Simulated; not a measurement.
# CoCl2, rutile type: one geometry, two states

Aim: solve CoCl2, rutile type (a borrowed structure type, volume estimated) from each of its saved states, at one geometry and mesh, and see which is lowest and how they differ.

All numbers below are computed with an electronic-structure code (DFT, r2SCAN, plane waves, PAW).

## (1) The system as given

Symmetry: P4_2/mnm, No. 136, tetragonal system. Conventional cell: a = 5.853 Å, b = 5.853 Å, c = 3.848 Å, α = 90.00°, β = 90.00°, γ = 90.00°. Co (site symmetry mmm) has 6 Cl at 2.52 Å as nearest neighbours. Around Cl (site symmetry m2m) lie 3 Co at 2.52 Å.

Structure file:

```
Co Cl
1.0
     5.85349    0.00000    0.00000
     0.00000    5.85349    0.00000
     0.00000    0.00000    3.84780
Co Cl
2 4
Direct
  0.00000 0.00000 0.00000
  0.50000 0.50000 0.50000
  0.30400 0.30400 0.00000
  0.69600 0.69600 0.00000
  0.80400 0.19600 0.50000
  0.19600 0.80400 0.50000
```

The states: A, Co1 up, Co2 up (collinear spin); B, Co1 up, Co2 down (collinear spin). Each run reads its own saved solution as saved_state.

## (2) State A: the run

input.yaml

```yaml
crystal:
  lattice:
    - [5.85349326, 0.0, 0.0]
    - [0.0, 5.85349326, 0.0]
    - [0.0, 0.0, 3.84780361]
  atoms:
    - { symbol: Co, position: [0.0, 0.0, 0.0], spin: 3.0 }
    - { symbol: Co, position: [0.5, 0.5, 0.5], spin: 3.0 }
    - { symbol: Cl, position: [0.304, 0.304, 0.0] }
    - { symbol: Cl, position: [0.696, 0.696, 0.0] }
    - { symbol: Cl, position: [0.804, 0.196, 0.5] }
    - { symbol: Cl, position: [0.196, 0.804, 0.5] }
kpoints:
  mp_grid: { grid: [4, 4, 6], shift: [0, 0, 0] }
magnetization:
  spin_polarized: true
scf:
  occupations: { method: fermi_dirac, width: 0.014 }
  lower_state_search: "off"
  max_iter: 200
hamiltonian:
  pseudopotentials: { kind: paw }
  xc: r2scan
basis:
  ecutwfc: 500
  fft_grid_basis: typed
output:
  forces: true
  stress: true
  eigenvalues: true
  bader: true
  populations: true
  elf: true
  write_potential: true
  volumetric_format: npy
  dos:
    e_range: [-12, 8]
    de: 0.05
    projected: { site_lists: { Cl: [Cl], Co: [Co] } }
checkpoint:
  read: saved_state
```

## (4) Run from state B

Changes to input.yaml since step 2:

```diff
@@ -7,3 +7,3 @@
     - { symbol: Co, position: [0.0, 0.0, 0.0], spin: 3.0 }
-    - { symbol: Co, position: [0.5, 0.5, 0.5], spin: 3.0 }
+    - { symbol: Co, position: [0.5, 0.5, 0.5], spin: -3.0 }
     - { symbol: Cl, position: [0.304, 0.304, 0.0] }
@@ -14,2 +14,16 @@
   mp_grid: { grid: [4, 4, 6], shift: [0, 0, 0] }
+  band_path:
+    path:
+      - [0.0, 0.0, 0.0]
+      - [0.0, 0.5, 0.0]
+      - [0.5, 0.5, 0.0]
+      - [0.0, 0.0, 0.0]
+      - [0.0, 0.0, 0.5]
+      - [0.0, 0.5, 0.5]
+      - [0.5, 0.5, 0.5]
+      - [0.0, 0.0, 0.5]
+      - [0.0, 0.5, 0.0]
+      - [0.0, 0.5, 0.5]
+      - [0.5, 0.5, 0.0]
+    npoints: 6
 magnetization:
```

(Steps that only read results are left out.)

What does the calculation give? Wanted: for each run, free energy; largest site moment; size of the net moment; gap; pressure; largest force.

As calculated:

| state | free energy (meV/atom) | largest site moment (μB) | size of the net moment (μB/cell) | gap (eV) | pressure (GPa) | largest force (eV/Å) | SCF cycles |
| --- | --- | --- | --- | --- | --- | --- | --- |
| A | 9.9 | 2.67 | 6.00 | 1.45 | -5.0 | 0.13 | 10 |
| B | 0.0 | 2.63 | 0.00 | 1.60 | -5.2 | 0.14 | 10 |

What this shows: State B lies lowest, 9.9 meV per atom under state A. Gaps that take in a band path and gaps read on the mesh alone aren't sampled alike. Every run converged, so convergence alone does not show that a state is the lowest.

Limits of this run: gaps of Fe, Co and Ni magnets can come out low on these datasets.

Cost: of two timed runs behind this (inputs of 6 atoms), the shorter needed 74 s of wall time and the longer 1.7 min, on one thread (processor not recorded). The program was a development build.
